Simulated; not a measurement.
# Li2Ag3: what a guessed cell relaxes into, part 2 of 2

Aim: relax a trial structure of Li2Ag3 and see where it ends.

DFT PBE, scalar-relativistic, plane waves, PAW. The steps go on from the part before.

## 4. Final relaxation

The end of the coarse run is made exact in the group found at a tolerance of 0.06 Å and reduced to its primitive cell.

Input file input.yaml:

```yaml
crystal:
  lattice:
    - [4.6056766241, 0.0, 0.0]
    - [0.0, 4.6056766241, 0.0]
    - [0.0, 0.0, 4.6056766241]
  atoms:
    - { symbol: Li, position: [0.0, 0.0, 0.0] }
    - { symbol: Li, position: [0.5, 0.5, 0.5] }
    - { symbol: Ag, position: [0.5, 0.0, 0.0] }
    - { symbol: Ag, position: [0.0, 0.5, 0.0] }
    - { symbol: Ag, position: [0.0, 0.0, 0.5] }
basis:
  ecutwfc: 420
kpoints:
  mp_grid: { grid: [8, 8, 8] }
hamiltonian:
  xc: pbe
scf:
  occupations: { method: gaussian, width: 0.1 }
output:
  forces: true
  stress: true
  eigenvalues: true
relax:
  adjacent_minimum: "off"
  f_tol: 0.01
  max_steps: 80
  cell: { stress_tol: 0.05 }
```

The run is started by

```
$ dft run input.yaml --threads 1 --pin off --max-ram 2048MiB --backend cpu --events-out ev --progress --plain --runs-dir out
```

The program printed (excerpt; [...] marks lines left out):

```text
Warning: RAYON_NUM_THREADS=1 ignored (pool sized by the plan → 1); use --threads N
[...]
Pseudopotentials: kind: paw
Pseudopotential: Li, paw, valence charge 3, recommended cutoff 420 eV (normal), Li.paw
Pseudopotential: Ag, paw, valence charge 19, recommended cutoff 420 eV (normal), Ag.paw
Functional definition: PBE
[...]
Crystal: 5 atoms, lattice volume = 97.697 Å³
Basis set: ecut = 420 eV, 1935 PW (Γ), exchange–correlation on 64×64×64 points (8 copies of the dense FFT grid, shifted against one another)
Bands: 38, of which v1, the nominal top of the filled ones, is band 32 counted from 1 (31 counted from 0)
Symmetry: 48 space group operations
Space group: Pm-3m (ITA 221), of the structure as read, at distance tolerance 4.6e-5 Å
k-points: 35 of 512
[...]
SCF iter   1: F=—  HF=-23180.020578 eV  |F-HF|=—  |Δ(HF+E_count)|=         —  Δρ=1.36e-3  dr2=2.12e-3  ethr=1.77e-3  ⟨swp⟩=6.0  Hψ=4691  notcnv=0  defer=3
[...]
  atom   3  Ag     0.00000000    -0.00000000    -0.00000000
  atom   4  Ag     0.00000000     0.00000000     0.00000000
  atom   5  Ag     0.00000000    -0.00000000     0.00000000
[...]
--- Stress (GPa, compression-positive) ---
        0.047212       0.000000       0.000000
       -0.000000       0.047212       0.000000
        0.000000       0.000000       0.047212
  P = ⅓ Tr σ = 0.0472 GPa (0.472 kbar)
--- Band table (eV; the first three rows and the last of 35) ---
[...]
--- Relaxed structure (1 steps of the walk, 1 accepted, 1 SCFs on fresh bases) ---
  F+E_penalty+E_count = -23180.02131038 eV   max|allowed force component| = 2.760e-29 eV/Å   (the final SCF, on the basis selected at the relaxed cell)
  cell:  # Å, volume = 97.6968 Å³
    - [4.6056766241, 0.0, 0.0]
    - [0.0, 4.6056766241, 0.0]
    - [0.0, 0.0, 4.6056766241]
  atoms:
    - { symbol: Li, position: [0.0, 0.0, 0.0] }
    - { symbol: Li, position: [0.5, 0.5, 0.5] }
    - { symbol: Ag, position: [0.5, 0.0, 0.0] }
    - { symbol: Ag, position: [0.0, 0.5, 0.0] }
    - { symbol: Ag, position: [0.0, 0.0, 0.5] }
```

Run time: 9.5 s. Hardware: 1 thread of Intel Xeon Platinum 8375C at 2.90GHz (Ice Lake), shared host; peak memory 0.46 GiB.

The steps of the relaxation:

| step | E - E(step 1) (eV/cell) | largest force component (eV/Å) | pressure (GPa) | volume (Å³) |
| --- | --- | --- | --- | --- |
| 1 | 0.0000 | 0.0000 | 0.05 | 97.70 |
| 2 | 0.0000 | 0.0000 | 0.05 | 97.70 |

Step 1 is the start. Step 2 repeats the geometry before it on a plane-wave basis chosen anew for that cell, so its energy need not be comparable with the rows above.

|  | before | after | change |
| --- | --- | --- | --- |
| a (Å) | 4.606 | 4.606 | 0.0 % |
| b (Å) | 4.606 | 4.606 | 0.0 % |
| c (Å) | 4.606 | 4.606 | 0.0 % |
| volume (Å³/atom) | 19.54 | 19.54 | 0.0 % |
| shortest distance (Å) | 2.303 | 2.303 | 0.0 % |
| space group (0.01 Å) | Pm-3m | Pm-3m | same |

The run keeps the 48 symmetry operations of the start, so it could not have lowered the symmetry.

## 5. Changed: ecutrho_ratio 12

input.yaml: that of step 4 with these lines changed.

```diff
@@ -13,2 +13,3 @@
   ecutwfc: 420
+  ecutrho_ratio: 12
 kpoints:
@@ -21,8 +22,3 @@
   forces: true
+  eigenvalues: true
   stress: true
-  eigenvalues: true
-relax:
-  adjacent_minimum: "off"
-  f_tol: 0.01
-  max_steps: 80
-  cell: { stress_tol: 0.05 }
```

The run is started by

```
$ dft run input.yaml --threads 1 --pin off --max-ram 2048MiB --backend cpu --events-out ev --progress --plain --runs-dir out
```

The program printed (excerpt; [...] marks lines left out):

```text
Warning: RAYON_NUM_THREADS=1 ignored (pool sized by the plan → 1); use --threads N
[...]
[... 4 set-up lines as earlier in the session ...]
[...]
Crystal: 5 atoms, lattice volume = 97.697 Å³
Basis set: ecut = 420 eV, 1935 PW (Γ), exchange–correlation on 108×108×108 points (8 copies of the dense FFT grid, shifted against one another)
Bands: 38, of which v1, the nominal top of the filled ones, is band 32 counted from 1 (31 counted from 0)
[... 2 set-up lines as earlier in the session ...]
k-points: 35 of 512
[...]
SCF iter   1: F=—  HF=-23180.020477 eV  |F-HF|=—  |Δ(HF+E_count)|=         —  Δρ=1.36e-3  dr2=2.12e-3  ethr=1.77e-3  ⟨swp⟩=6.0  Hψ=4694  notcnv=0  defer=2
[...]
SCF iter   7: F=-23180.021301 eV  HF=-23180.021301 eV  |F-HF|=1.87e-8  |Δ(HF+E_count)|=   2.50e-9  Δρ=3.80e-6  dr2=2.90e-8  ethr=1.59e-10  ⟨swp⟩=7.6  Hψ=4903  notcnv=0
[...]
SCF converged after 7 iterations
Free energy (F): -23180.021301 eV
[...]
E sigma→0 (E₀):  -23180.016395 eV
Entropy (-TS):   -0.009814 eV (-1.963 meV/atom)
Fermi energy:    9.079470 eV
[...]
--- Forces (eV/Å), atoms counted from 1 ---
  atom   1  Li     0.00000000     0.00000000     0.00000000
  atom   2  Li     0.00000000    -0.00000000     0.00000000
  atom   3  Ag     0.00000000    -0.00000000    -0.00000000
  atom   4  Ag     0.00000000    -0.00000000    -0.00000000
  atom   5  Ag     0.00000000    -0.00000000    -0.00000000
[...]
--- Stress (GPa, compression-positive) ---
        0.047091      -0.000000       0.000000
       -0.000000       0.047091       0.000000
        0.000000       0.000000       0.047091
  P = ⅓ Tr σ = 0.0471 GPa (0.471 kbar)
--- Band table (eV; the first three rows and the last of 35) ---
[...]
```

It took 4.4 s on 1 thread of Intel Xeon Platinum 8375C at 2.90GHz (Ice Lake), shared host; peak memory 0.56 GiB.

| run | ending | energy change | pressure (GPa) | gap (eV) | force (eV/Å) | cycles | time |
| --- | --- | --- | --- | --- | --- | --- | --- |
| step 4 | converged | 0 | 0.0 | 0.00 | 0.00 | - | 9.5 s |
| variant | converged | 0.0 meV/atom | 0.0 | 0.00 | 0.00 | 7 | 4.4 s |

Changing the numerical grids hardly moves the energy: 0.0 meV/atom.

## 6. Outcome

This closing draws on all 2 parts. Changes of volume or cell count from the first structure of part 1.

| quantity | value |
| --- | --- |
| symmetry at the end (tolerance 0.05 Å) | space group Pm-3m (No. 221) |
| conventional cell | a = 4.606 Å, b = 4.606 Å, c = 4.606 Å, α = 90.00°, β = 90.00°, γ = 90.00° |
| volume | 19.54 Å³/atom |
| energy over the elements | +0.20 eV/atom |
| gap on the mesh | none (metal) |

The space group Pm-3m (No. 221) is kept, and the volume per atom grows by 97.0 % from the first guess. With a positive formation energy it can't be a ground state. No finished test with a distortion of lower symmetry is shown, so the end may be a saddle point.
